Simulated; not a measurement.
**LiHg2: a trial structure relaxed**

Aim: relax LiHg2 from this start, ThCu2 type (P6/mmm, No. 191), and see where it ends.

Method: DFT PBE, scalar-relativistic, plane waves, PAW.

## Step 1: The starting structure

It takes space group P6/mmm (No. 191, hexagonal). The conventional cell has a = 4.454 Å, b = 4.454 Å, c = 3.517 Å, α = 90.00°, β = 90.00°, γ = 120.00°. Li (site symmetry 6/mmm) is surrounded by 12 Hg at 3.12 Å and 2 Li at 3.52 Å. Around Hg (site symmetry -6m2) lie 3 Hg at 2.57 Å.

As a file:

```
CELL_PARAMETERS angstrom
4.45447 0.00000 0.00000
-2.22724 3.85769 0.00000
0.00000 0.00000 3.51669
ATOMIC_POSITIONS crystal
Li 0.00000 0.00000 0.00000
Hg 0.33333 0.66667 0.50000
Hg 0.66667 0.33333 0.50000
```

## Step 2: A first look at the start

Contents of input.yaml:

```yaml
crystal:
  lattice:
    - [4.4544720564, 0.0, 0.0]
    - [-2.2272360282, 3.8576859613, 0.0]
    - [0.0, 0.0, 3.5166888191]
  atoms:
    - { symbol: Li, position: [0.0, 0.0, 0.0] }
    - { symbol: Hg, position: [0.3333333333, 0.6666666667, 0.5] }
    - { symbol: Hg, position: [0.6666666667, 0.3333333333, 0.5] }
basis:
  ecutwfc: 420
kpoints:
  mp_grid: { grid: [6, 6, 6] }
hamiltonian:
  xc: pbe
scf:
  occupations: { method: gaussian, width: 0.1 }
  lower_state_search: "off"
output:
  forces: true
  stress: true
  eigenvalues: true
```

On the command line:

```bash
> dft run input.yaml --threads 1 --pin off --max-ram 2560MiB --backend cpu --events-out ev --progress --plain --runs-dir out
```

Standard output, cut to the lines that bear on the results:

```text
Warning: RAYON_NUM_THREADS=1 ignored (pool sized by the plan → 1); use --threads N
[...]
Pseudopotentials: kind: paw
Pseudopotential: Li, paw, valence charge 3, recommended cutoff 420 eV (normal), Li.paw
Pseudopotential: Hg, paw, valence charge 20, recommended cutoff 420 eV (normal), Hg.paw
Functional definition: PBE
[...]
Crystal: 3 atoms, lattice volume = 60.431 Å³
Basis set: ecut = 420 eV, 1169 PW (Γ), exchange–correlation on 60×60×48 points (8 copies of the dense FFT grid, shifted against one another)
Bands: 26, of which v1, the nominal top of the filled ones, is band 22 counted from 1 (21 counted from 0)
Symmetry: 24 space group operations
Space group: P6/mmm (ITA 191), of the structure as read, at distance tolerance 3.9e-5 Å
k-points: 28 of 216
[...]
SCF iter   1: F=—  HF=-27831.481436 eV  |F-HF|=—  |Δ(HF+E_count)|=         —  Δρ=1.83e-3  dr2=3.70e-3  ethr=1.77e-3  ⟨swp⟩=5.9  Hψ=2827  notcnv=0
[...]
SCF iter   7: F=-27831.482851 eV  HF=-27831.482851 eV  |F-HF|=4.22e-10  |Δ(HF+E_count)|=   8.22e-8  Δρ=5.77e-6  dr2=1.75e-8  ethr=2.33e-10  ⟨swp⟩=5.4  Hψ=2560  notcnv=0
[...]
SCF converged after 7 iterations
Free energy (F): -27831.482851 eV
[...]
E sigma→0 (E₀):  -27831.479814 eV
Entropy (-TS):   -0.006074 eV (-2.025 meV/atom)
Fermi energy:    12.644764 eV
[...]
--- Forces (eV/Å), atoms counted from 1 ---
  atom   1  Li    -0.00000000    -0.00000000     0.00000000
  atom   2  Hg     0.00000000    -0.00000000     0.00000000
  atom   3  Hg     0.00000000     0.00000000     0.00000000
[...]
--- Stress (GPa, compression-positive) ---
       20.221537       0.000000       0.000000
        0.000000      20.221537       0.000000
        0.000000       0.000000      -1.414481
  P = ⅓ Tr σ = 13.0095 GPa (130.095 kbar)
--- Band table (eV; the first three rows and the last of 28) ---
  k-point 0: bands = ["-102.9648", "-102.9421", "-51.5339", "-51.5339", "-51.3573", "-51.3248", "-51.3248", "-51.3165", "-34.2308", "2.9337", "4.4388", "4.4388", "4.4527", "4.7115", "4.7115", "4.9515", "4.9515", "5.5737", "6.0249", "6.0249", "15.5148", "15.5148", "15.6835", "16.3870", [...]
[...]
```

Run time: 2.5 s. Hardware: 1 thread of Arm Neoverse V1, shared host; peak memory 0.32 GiB.

Read-out: pressure 13.0 GPa, largest force 0.00 eV/Å, gap on this mesh none (metal). With stress or forces this large, a rough relaxation on a coarse mesh goes ahead of the careful one.

## Step 3: Coarse relaxation

Changes to input.yaml since step 2:

```diff
@@ -22 +22,6 @@
   eigenvalues: true
+relax:
+  adjacent_minimum: "off"
+  f_tol: 0.04
+  max_steps: 70
+  cell: { stress_tol: 0.4 }
```

On the command line:

```bash
> dft run input.yaml --threads 1 --pin off --max-ram 2560MiB --backend cpu --events-out ev --progress --plain --runs-dir out
```

Standard output:

```text
Warning: RAYON_NUM_THREADS=1 ignored (pool sized by the plan → 1); use --threads N
Engine: dft, aarch64-unknown-linux-gnu
[... 4 set-up lines as earlier in the session ...]
  parameter kappa = 0.804
  parameter beta = 0.06672455060314922
  exchange = pbe_x(kappa = kappa, mu = beta*pi^2/3)
  correlation = pbe_c(beta = beta)
Crystal: 3 atoms, lattice volume = 60.431 Å³
Basis set: ecut = 420 eV, 1169 PW (Γ), exchange–correlation on 60×60×48 points (8 copies of the dense FFT grid, shifted against one another)
Bands: 26, of which v1, the nominal top of the filled ones, is band 22 counted from 1 (21 counted from 0)
[... 2 set-up lines as earlier in the session ...]
k-points: 28 of 216
Non-local potential: Li, projectors of the file, l = 0: 3, l = 1: 2, l = 2: 1
Non-local potential: Hg, projectors of the file, l = 0: 3, l = 1: 2, l = 2: 2, l = 3: 1
PAW form: soft (Blöchl's): semilocal exchange-correlation on the pseudo side does not see the compensation charge
PAW one-centre angular grid: Li, 110 points (default); XC on 64 Gauss nodes
PAW one-centre angular grid: Hg, 590 points (default); XC on 64 Gauss nodes
Initial density: superposition of atomic densities (neutral atoms: chi_scale 0, normalization atom), corrected by the library's trained network
Initial wavefunctions: pseudopotential atomic-orbital guess
Functional: x = pbe(κ = 0.804, μ = 0.2195149727645171), c = pbe(β = 0.06672455060314922)
SCF iter   1: F=—  HF=-27831.481413 eV  |F-HF|=—  |Δ(HF+E_count)|=         —  Δρ=1.83e-3  dr2=3.71e-3  ethr=1.77e-3  ⟨swp⟩=5.9  Hψ=2824  notcnv=0
preconditioner: auto → Kerker (q_TF=auto, 2.578 Å⁻¹)  [metal: Δε(μ)=0.059 eV  Ē_g=11.284 eV  σ=0.100 eV  W_gap=0.31  n_scr=20 (ndim 8)  ℏωp=23.9 eV  f_vac=0.000  D(μ)=1.21/eV (n_scr^D=8)]
SCF iter   2: F=—  HF=-27831.483313 eV  |F-HF|=—  |Δ(HF+E_count)|=   1.90e-3  Δρ=1.23e-3  dr2=1.89e-3  ethr=8.62e-6  ⟨swp⟩=2.0  Hψ=1248  notcnv=0
SCF iter   3: F=—  HF=-27831.482942 eV  |F-HF|=—  |Δ(HF+E_count)|=   3.71e-4  Δρ=4.72e-4  dr2=2.31e-4  ethr=4.39e-6  ⟨swp⟩=2.0  Hψ=1046  notcnv=0  defer=1
SCF iter   4: F=—  HF=-27831.482894 eV  |F-HF|=—  |Δ(HF+E_count)|=   4.78e-5  Δρ=1.83e-4  dr2=4.68e-5  ethr=5.37e-7  ⟨swp⟩=2.8  Hψ=1197  notcnv=0  defer=1
SCF iter   5: F=—  HF=-27831.482850 eV  |F-HF|=—  |Δ(HF+E_count)|=   4.39e-5  Δρ=7.65e-5  dr2=3.99e-6  ethr=1.09e-7  ⟨swp⟩=2.2  Hψ=924  notcnv=0  defer=1
SCF iter   6: F=—  HF=-27831.482851 eV  |F-HF|=—  |Δ(HF+E_count)|=   3.35e-7  Δρ=1.78e-5  dr2=1.53e-7  ethr=9.29e-9  ⟨swp⟩=2.1  Hψ=1036  notcnv=0  defer=1
SCF iter   7: F=-27831.482851 eV  HF=-27831.482851 eV  |F-HF|=5.09e-10  |Δ(HF+E_count)|=   8.15e-8  Δρ=5.77e-6  dr2=1.75e-8  ethr=2.33e-10  ⟨swp⟩=5.4  Hψ=2558  notcnv=0
SCF 1 converged in 7 iterations: F = -27831.482851 eV  dr2 = 1.75e-8
relax step   1: F+E_penalty+E_count = -27831.48285075 eV  Δ(F+E_penalty+E_count) = +0.000e0 eV  max|allowed force component| = 3.146e-16 eV/Å  Δτ_max = 0.0000 Å  P = +13.010 GPa  Ω = 60.431 Å³  (7 SCF iters, dr2 threshold 1.00e-7 eV, accepted)
Crystal: 3 atoms, lattice volume = 66.032 Å³
Basis set: ecut = 420 eV, 1289 PW (Γ), exchange–correlation on 60×60×48 points (8 copies of the dense FFT grid, shifted against one another)
Initial density: handed on by an earlier stage of this run
Initial wavefunctions: those handed on with the density
iter 1 solved again at ethr=1.24e-4 eV; its pass at ethr=3.10e-3 eV (dr2=5.32e-2 eV) is discarded
SCF iter   1: F=—  HF=-27832.011689 eV  |F-HF|=—  |Δ(HF+E_count)|=         —  Δρ=6.10e-3  dr2=5.38e-2  ethr=1.24e-4  ⟨swp⟩=1.0  Hψ=4030  notcnv=0
preconditioner: auto → Resta (q_TF=auto, 2.540 Å⁻¹)  ε∞=5.4  [insulator: Δε(μ)=0.188 eV  Ē_g=10.874 eV  σ=0.100 eV  W_gap=0.69  n_scr=20 (ndim 8)  ℏωp=22.8 eV  f_vac=0.000  D(μ)=0.86/eV (n_scr^D=0)  ε∞_Penn≈5.4]
SCF iter   2: F=—  HF=-27831.997754 eV  |F-HF|=—  |Δ(HF+E_count)|=   1.39e-2  Δρ=3.13e-3  dr2=1.49e-2  ethr=1.24e-4  ⟨swp⟩=2.2  Hψ=945  notcnv=0
SCF iter   3: F=—  HF=-27831.992458 eV  |F-HF|=—  |Δ(HF+E_count)|=   5.30e-3  Δρ=8.32e-4  dr2=1.26e-3  ethr=3.47e-5  ⟨swp⟩=2.0  Hψ=903  notcnv=0
SCF iter   4: F=—  HF=-27831.992051 eV  |F-HF|=—  |Δ(HF+E_count)|=   4.07e-4  Δρ=2.79e-4  dr2=7.30e-5  ethr=2.93e-6  ⟨swp⟩=1.8  Hψ=975  notcnv=0
SCF iter   5: F=—  HF=-27831.992022 eV  |F-HF|=—  |Δ(HF+E_count)|=   2.87e-5  Δρ=8.53e-5  dr2=4.45e-6  ethr=1.70e-7  ⟨swp⟩=2.1  Hψ=1085  notcnv=0
SCF iter   6: F=-27831.992022 eV  HF=-27831.992022 eV  |F-HF|=7.29e-8  |Δ(HF+E_count)|=   1.35e-7  Δρ=1.54e-5  dr2=2.02e-7  ethr=6.98e-10  ⟨swp⟩=4.2  Hψ=3490  notcnv=0
SCF 2 converged in 6 iterations: F = -27831.992022 eV  dr2 = 2.02e-7
relax step   2: F+E_penalty+E_count = -27831.99202221 eV  Δ(F+E_penalty+E_count) = -5.092e-1 eV  max|allowed force component| = 1.542e-16 eV/Å  Δτ_max = 0.0000 Å  P = +4.576 GPa  Ω = 66.032 Å³  energy of the carried Pulay correction = -1.733e-3 eV  (6 SCF iters, dr2 threshold 3.00e-7 eV, accepted)
Crystal: 3 atoms, lattice volume = 67.135 Å³
Basis set: ecut = 420 eV, 1283 PW (Γ), exchange–correlation on 60×60×48 points (8 copies of the dense FFT grid, shifted against one another)
iter 1 solved again at ethr=6.17e-6 eV; its pass at ethr=3.10e-3 eV (dr2=2.65e-3 eV) is discarded
SCF iter   1: F=—  HF=-27832.215774 eV  |F-HF|=—  |Δ(HF+E_count)|=         —  Δρ=2.11e-3  dr2=2.60e-3  ethr=6.17e-6  ⟨swp⟩=2.0  Hψ=4687  notcnv=0
preconditioner: auto → Kerker (q_TF=auto, 2.533 Å⁻¹)  [metal: Δε(μ)=0.088 eV  Ē_g=10.587 eV  σ=0.100 eV  W_gap=0.43  n_scr=20 (ndim 8)  ℏωp=22.7 eV  f_vac=0.000  D(μ)=1.39/eV (n_scr^D=8)]
SCF iter   2: F=—  HF=-27832.215394 eV  |F-HF|=—  |Δ(HF+E_count)|=   3.80e-4  Δρ=1.26e-3  dr2=9.67e-4  ethr=6.06e-6  ⟨swp⟩=1.0  Hψ=729  notcnv=0
SCF iter   3: F=—  HF=-27832.215204 eV  |F-HF|=—  |Δ(HF+E_count)|=   1.90e-4  Δρ=1.75e-4  dr2=2.86e-5  ethr=2.25e-6  ⟨swp⟩=2.1  Hψ=1024  notcnv=0
SCF iter   4: F=—  HF=-27832.215222 eV  |F-HF|=—  |Δ(HF+E_count)|=   1.73e-5  Δρ=6.19e-5  dr2=3.02e-6  ethr=6.65e-8  ⟨swp⟩=2.3  Hψ=1107  notcnv=0
SCF iter   5: F=-27832.215222 eV  HF=-27832.215222 eV  |F-HF|=1.01e-7  |Δ(HF+E_count)|=   4.38e-7  Δρ=1.43e-5  dr2=1.06e-7  ethr=6.98e-10  ⟨swp⟩=4.1  Hψ=3360  notcnv=0
SCF 3 converged in 5 iterations: F = -27832.215222 eV  dr2 = 1.06e-7
relax step   3: F+E_penalty+E_count = -27832.21522225 eV  Δ(F+E_penalty+E_count) = -2.232e-1 eV  max|allowed force component| = 1.419e-16 eV/Å  Δτ_max = 0.0000 Å  P = +0.835 GPa  Ω = 67.135 Å³  energy of the carried Pulay correction = -2.159e-3 eV  (5 SCF iters, dr2 threshold 3.00e-7 eV, accepted)
Crystal: 3 atoms, lattice volume = 66.002 Å³
Basis set: ecut = 420 eV, 1301 PW (Γ), exchange–correlation on 60×60×48 points (8 copies of the dense FFT grid, shifted against one another)
iter 1 solved again at ethr=2.45e-6 eV; its pass at ethr=3.10e-3 eV (dr2=1.05e-3 eV) is discarded
SCF iter   1: F=—  HF=-27832.305433 eV  |F-HF|=—  |Δ(HF+E_count)|=         —  Δρ=1.35e-3  dr2=1.01e-3  ethr=2.45e-6  ⟨swp⟩=2.3  Hψ=4700  notcnv=0
preconditioner: auto → Resta (q_TF=auto, 2.540 Å⁻¹)  ε∞=5.7  [insulator: Δε(μ)=0.199 eV  Ē_g=10.592 eV  σ=0.100 eV  W_gap=0.84  n_scr=20 (ndim 8)  ℏωp=22.9 eV  f_vac=0.000  D(μ)=0.73/eV (n_scr^D=0)  ε∞_Penn≈5.7]
SCF iter   2: F=—  HF=-27832.305482 eV  |F-HF|=—  |Δ(HF+E_count)|=   4.93e-5  Δρ=7.89e-4  dr2=3.82e-4  ethr=2.36e-6  ⟨swp⟩=1.1  Hψ=731  notcnv=0
SCF iter   3: F=—  HF=-27832.305529 eV  |F-HF|=—  |Δ(HF+E_count)|=   4.66e-5  Δρ=1.32e-4  dr2=1.43e-5  ethr=8.88e-7  ⟨swp⟩=2.5  Hψ=1072  notcnv=0
SCF iter   4: F=—  HF=-27832.305554 eV  |F-HF|=—  |Δ(HF+E_count)|=   2.54e-5  Δρ=3.04e-5  dr2=8.59e-7  ethr=3.33e-8  ⟨swp⟩=2.5  Hψ=1131  notcnv=0
SCF iter   5: F=-27832.305554 eV  HF=-27832.305555 eV  |F-HF|=5.46e-8  |Δ(HF+E_count)|=   3.05e-8  Δρ=1.26e-5  dr2=1.20e-7  ethr=6.98e-10  ⟨swp⟩=6.6  Hψ=3272  notcnv=0
SCF 4 converged in 5 iterations: F = -27832.305554 eV  dr2 = 1.20e-7
relax step   4: F+E_penalty+E_count = -27832.30555445 eV  Δ(F+E_penalty+E_count) = -9.033e-2 eV  max|allowed force component| = 1.110e-16 eV/Å  Δτ_max = 0.0000 Å  P = -0.029 GPa  Ω = 66.002 Å³  energy of the carried Pulay correction = -1.935e-3 eV  (5 SCF iters, dr2 threshold 3.00e-7 eV, accepted)
Crystal: 3 atoms, lattice volume = 65.507 Å³
iter 1 solved again at ethr=3.90e-7 eV; its pass at ethr=3.10e-3 eV (dr2=1.68e-4 eV) is discarded
SCF iter   1: F=—  HF=-27832.308020 eV  |F-HF|=—  |Δ(HF+E_count)|=         —  Δρ=3.80e-4  dr2=9.96e-5  ethr=3.90e-7  ⟨swp⟩=3.0  Hψ=4441  notcnv=0
preconditioner: auto → Resta (q_TF=auto, 2.543 Å⁻¹)  ε∞=5.7  [insulator: Δε(μ)=0.135 eV  Ē_g=10.623 eV  σ=0.100 eV  W_gap=0.66  n_scr=20 (ndim 8)  ℏωp=22.9 eV  f_vac=0.000  D(μ)=1.22/eV (n_scr^D=6)  ε∞_Penn≈5.7]
SCF iter   2: F=—  HF=-27832.308036 eV  |F-HF|=—  |Δ(HF+E_count)|=   1.57e-5  Δρ=2.18e-4  dr2=3.23e-5  ethr=2.32e-7  ⟨swp⟩=1.5  Hψ=868  notcnv=0
SCF iter   3: F=—  HF=-27832.308040 eV  |F-HF|=—  |Δ(HF+E_count)|=   4.49e-6  Δρ=5.31e-5  dr2=2.80e-6  ethr=7.50e-8  ⟨swp⟩=2.6  Hψ=1083  notcnv=0
SCF iter   4: F=-27832.308041 eV  HF=-27832.308041 eV  |F-HF|=9.53e-10  |Δ(HF+E_count)|=   4.29e-7  Δρ=1.14e-5  dr2=1.48e-7  ethr=6.98e-10  ⟨swp⟩=4.2  Hψ=3416  notcnv=0
SCF 5 converged in 4 iterations: F = -27832.308041 eV  dr2 = 1.48e-7
relax step   5: F+E_penalty+E_count = -27832.30804066 eV  Δ(F+E_penalty+E_count) = -2.486e-3 eV  max|allowed force component| = 7.401e-17 eV/Å  Δτ_max = 0.0000 Å  P = +0.061 GPa  Ω = 65.507 Å³  energy of the carried Pulay correction = -1.818e-3 eV  (4 SCF iters, dr2 threshold 3.00e-7 eV, accepted)
Crystal: 3 atoms, lattice volume = 65.666 Å³
iter 1 solved again at ethr=3.25e-7 eV; its pass at ethr=3.10e-3 eV (dr2=1.40e-4 eV) is discarded
SCF iter   1: F=—  HF=-27832.308380 eV  |F-HF|=—  |Δ(HF+E_count)|=         —  Δρ=1.19e-4  dr2=1.06e-5  ethr=3.25e-7  ⟨swp⟩=3.1  Hψ=3856  notcnv=0
preconditioner: auto → Resta (q_TF=auto, 2.542 Å⁻¹)  ε∞=5.7  [insulator: Δε(μ)=0.152 eV  Ē_g=10.622 eV  σ=0.100 eV  W_gap=0.72  n_scr=20 (ndim 8)  ℏωp=22.9 eV  f_vac=0.000  D(μ)=1.09/eV (n_scr^D=6)  ε∞_Penn≈5.7]
SCF iter   2: F=—  HF=-27832.308399 eV  |F-HF|=—  |Δ(HF+E_count)|=   1.91e-5  Δρ=6.54e-5  dr2=2.88e-6  ethr=2.47e-8  ⟨swp⟩=2.3  Hψ=1186  notcnv=0
SCF iter   3: F=-27832.308399 eV  HF=-27832.308399 eV  |F-HF|=4.82e-9  |Δ(HF+E_count)|=   1.67e-7  Δρ=1.73e-5  dr2=2.70e-7  ethr=6.98e-10  ⟨swp⟩=4.5  Hψ=3465  notcnv=0
SCF 6 converged in 3 iterations: F = -27832.308399 eV  dr2 = 2.70e-7
relax step   6: F+E_penalty+E_count = -27832.30839888 eV  Δ(F+E_penalty+E_count) = -3.582e-4 eV  max|allowed force component| = 1.049e-16 eV/Å  Δτ_max = 0.0000 Å  P = +0.014 GPa  Ω = 65.666 Å³  energy of the carried Pulay correction = -1.857e-3 eV  (3 SCF iters, dr2 threshold 3.00e-7 eV, accepted)
Basis set: ecut = 420 eV, 1301 PW (Γ), exchange–correlation on 72×72×48 points (8 copies of the dense FFT grid, shifted against one another)
Initial wavefunctions: pseudopotential atomic-orbital guess (no wavefunctions were taken with the density)
iter 1 solved again at ethr=6.31e-8 eV; its pass at ethr=3.10e-3 eV (dr2=2.71e-5 eV) is discarded
SCF iter   1: F=—  HF=-27832.307136 eV  |F-HF|=—  |Δ(HF+E_count)|=         —  Δρ=1.05e-3  dr2=2.94e-5  ethr=6.31e-8  ⟨swp⟩=3.0  Hψ=4722  notcnv=0
preconditioner: auto → Resta (q_TF=auto, 2.542 Å⁻¹)  ε∞=5.7  [insulator: Δε(μ)=0.151 eV  Ē_g=10.623 eV  σ=0.100 eV  W_gap=0.71  n_scr=20 (ndim 8)  ℏωp=22.9 eV  f_vac=0.000  D(μ)=1.10/eV (n_scr^D=6)  ε∞_Penn≈5.7]
SCF iter   2: F=—  HF=-27832.311545 eV  |F-HF|=—  |Δ(HF+E_count)|=   4.41e-3  Δρ=5.29e-4  dr2=5.62e-6  ethr=6.31e-8  ⟨swp⟩=2.0  Hψ=1098  notcnv=0
SCF iter   3: F=—  HF=-27832.312931 eV  |F-HF|=—  |Δ(HF+E_count)|=   1.39e-3  Δρ=1.02e-4  dr2=3.84e-7  ethr=1.31e-8  ⟨swp⟩=2.0  Hψ=1098  notcnv=0
SCF iter   4: F=—  HF=-27832.312976 eV  |F-HF|=—  |Δ(HF+E_count)|=   4.52e-5  Δρ=4.50e-6  dr2=2.61e-8  ethr=8.93e-10  ⟨swp⟩=2.0  Hψ=1098  notcnv=0
SCF iter   5: F=—  HF=-27832.312976 eV  |F-HF|=—  |Δ(HF+E_count)|=  7.28e-10  Δρ=1.34e-6  dr2=3.50e-9  ethr=6.06e-11  ⟨swp⟩=1.9  Hψ=802  notcnv=0
SCF iter   6: F=-27832.312976 eV  HF=-27832.312976 eV  |F-HF|=8.00e-11  |Δ(HF+E_count)|=  4.00e-10  Δρ=5.29e-7  dr2=2.18e-10  ethr=4.47e-12  ⟨swp⟩=4.1  Hψ=2354  notcnv=0
SCF 7 converged in 6 iterations: F = -27832.312976 eV  dr2 = 2.18e-10
relax step   7: F+E_penalty+E_count = -27832.31297648 eV  Δ(F+E_penalty+E_count) = -4.578e-3 eV  max|allowed force component| = 1.419e-16 eV/Å  Δτ_max = 0.0000 Å  P = +0.170 GPa  Ω = 65.666 Å³  stress off target by 2.65e-1 GPa  SCF on the basis re-selected at this cell (its energy is not comparable with the rows above)  (6 SCF iters)
basis re-selected at this cell: Δ(F+E_penalty+E_count) = -4.578e-3 eV, ΔP = +0.156 GPa vs the last step (what re-selecting the basis moved, of the pressure what is left beyond the Pulay correction that the steps carried, after the strain that the cell walked since its last selection, with what the two solves' SCF thresholds leave and, on support functions, any second-order correction that the steps lacked; it is no measure of the basis error at this ecutwfc). The dense FFT grid was sized anew with the basis: this SCF ran on 36×36×24 points, the steps before it on 30×30×24, so part of this shift can come from that change (see relax.cell in the input reference). This SCF's stress stands 2.65e-1 GPa from its target on what of the cell is left free (relax.cell.stress_tol is 4.00e-1 GPa) and its largest allowed force component is 1.42e-16 eV/Å (relax.f_tol is 4.00e-2 eV/Å): within both
SCF converged after 6 iterations
Free energy (F): -27832.312976 eV
Harris-Foulkes:  -27832.312976 eV  (|F-HF|=8.00e-11)
Internal energy: -27832.307531 eV  (E = F + TS)
E sigma→0 (E₀):  -27832.310254 eV
Entropy (-TS):   -0.005445 eV (-1.815 meV/atom)
Fermi energy:    11.227256 eV
--- Per-component energies (eV) ---
  E_band       = -994.000470
  E_kinetic    = 1228.852272
  E_local      = -6285.237981  (includes V_loc(G=0)·N_el)
  E_nonlocal   = 109.000333
  E_hartree    = 2693.596862
  E_xc         = -452.506766
  E_vxc        = -539.711570  (∫ρ·V_xc dr)
  E_paw        = -19908.605385  (= ΣΔE_a)
  E_vpaw       = -894.100309  (= ΣTr[D̂ρ^β])
  E_aug_tail   = 0.001945  (compensation charges beyond the density's cutoff)
  E_ewald      = -5217.408811
  E_smearing   = -0.005445  (= −TS)
  E_closure    = -0.000000  (closes the sum)
  Σ components = -27832.312976   (vs F -27832.312976, Δ=0.00e0)
--- Forces (eV/Å), atoms counted from 1 ---
  atom   1  Li    -0.00000000     0.00000000     0.00000000
  atom   2  Hg     0.00000000    -0.00000000     0.00000000
  atom   3  Hg     0.00000000     0.00000000     0.00000000
  max |Σ_I F_I| component: 5.55e-17 eV/Å
--- Stress (GPa, compression-positive) ---
        0.264519      -0.000000       0.000000
       -0.000000       0.264519       0.000000
        0.000000       0.000000      -0.017593
  P = ⅓ Tr σ = 0.1705 GPa (1.705 kbar)
--- Band table (eV; the first three rows and the last of 28) ---
  k-point 0: bands = ["-103.9293", "-103.9247", "-52.3989", "-52.3989", "-52.3378", "-52.3353", "-52.3353", "-52.3271", "-35.7716", "2.7702", "3.1072", "3.7119", "3.7954", "3.7954", "4.1008", "4.1008", "4.3053", "4.3053", "4.9371", "4.9371", "11.5874", "12.7616", "12.7616", "14.2293", "14.2293", "15.3848"]
  k-point 1: bands = ["-103.9292", "-103.9245", "-52.3983", "-52.3983", "-52.3451", "-52.3348", "-52.3348", "-52.3341", "-35.7704", "2.9509", "3.6352", "3.7951", "3.7951", "4.1062", "4.1062", "4.1253", "4.1397", "4.1397", "4.7999", "4.7999", "11.8644", "13.3836", "13.3836", "14.6534", "14.6534", "15.4266"]
  k-point 2: bands = ["-103.9288", "-103.9242", "-52.3972", "-52.3972", "-52.3596", "-52.3482", "-52.3338", "-52.3338", "-35.7681", "3.1498", "3.6257", "3.6257", "3.9245", "3.9245", "4.2276", "4.2276", "4.5310", "4.5310", "5.0324", "5.4026", "11.9764", "12.9092", "14.8570", "14.8570", "15.6894", "15.8434"]
  k-point 27: bands = ["-103.9263", "-103.9263", "-52.4022", "-52.3650", "-52.3650", "-52.3610", "-52.3610", "-52.3277", "-35.7669", "3.1713", "3.2359", "3.6258", "3.6258", "3.8076", "3.8076", "4.5870", "5.1643", "5.1643", "5.3928", "9.3696", "9.3696", "10.9240", "11.6022", "11.6022", "15.9100", "19.2360"]
--- Relaxed structure (6 steps of the walk, 6 accepted, 1 SCFs on fresh bases) ---
  F+E_penalty+E_count = -27832.31297648 eV   max|allowed force component| = 1.419e-16 eV/Å   (the final SCF, on the basis selected at the relaxed cell)
  cell:  # Å, volume = 65.6665 Å³
    - [4.93231515451072, 0.0, 0.0]
    - [-2.46615757725536, 4.271510223277251, 0.0]
    - [0.0, 0.0, 3.1168182329208194]
  atoms:
    - { symbol: Li, position: [2.7653721747517287e-34, -5.70317929781332e-35, 0.0] }
    - { symbol: Hg, position: [0.3333333333333333, 0.6666666666666666, 0.5] }
    - { symbol: Hg, position: [0.6666666666666666, 0.3333333333333333, 0.5] }
```

Wall time 20 s (1 thread of Arm Neoverse V1, shared host); peak memory 0.34 GiB.

Step by step:

```
step  energy from step 1 (eV/cell)  largest force component (eV/Å)  pressure (GPa)  volume (Å³)
   1                        0.0000                          0.0000           13.01        60.43
   2                       -0.5092                          0.0000            4.58        66.03
   3                       -0.7324                          0.0000            0.83        67.13
   4                       -0.8227                          0.0000           -0.03        66.00
   5                       -0.8252                          0.0000            0.06        65.51
   6                       -0.8255                          0.0000            0.01        65.67
   7                       -0.8301                          0.0000            0.17        65.67
```

Step 1 is the start. Step 7 repeats the geometry before it on a plane-wave basis chosen anew for that cell, so its energy need not be comparable with the rows above.

|  | before | after | change |
| --- | --- | --- | --- |
| a (Å) | 4.454 | 4.932 | +10.7 % |
| b (Å) | 4.454 | 4.932 | +10.7 % |
| c (Å) | 3.517 | 3.117 | -11.4 % |
| volume (Å³/atom) | 20.14 | 21.89 | +8.7 % |
| shortest distance (Å) | 2.572 | 2.848 | +10.7 % |
| space group (0.01 Å) | P6/mmm | P6/mmm | same |

The run keeps the 24 symmetry operations of the start, so it could not have lowered the symmetry.

[end of part 1 of 2]
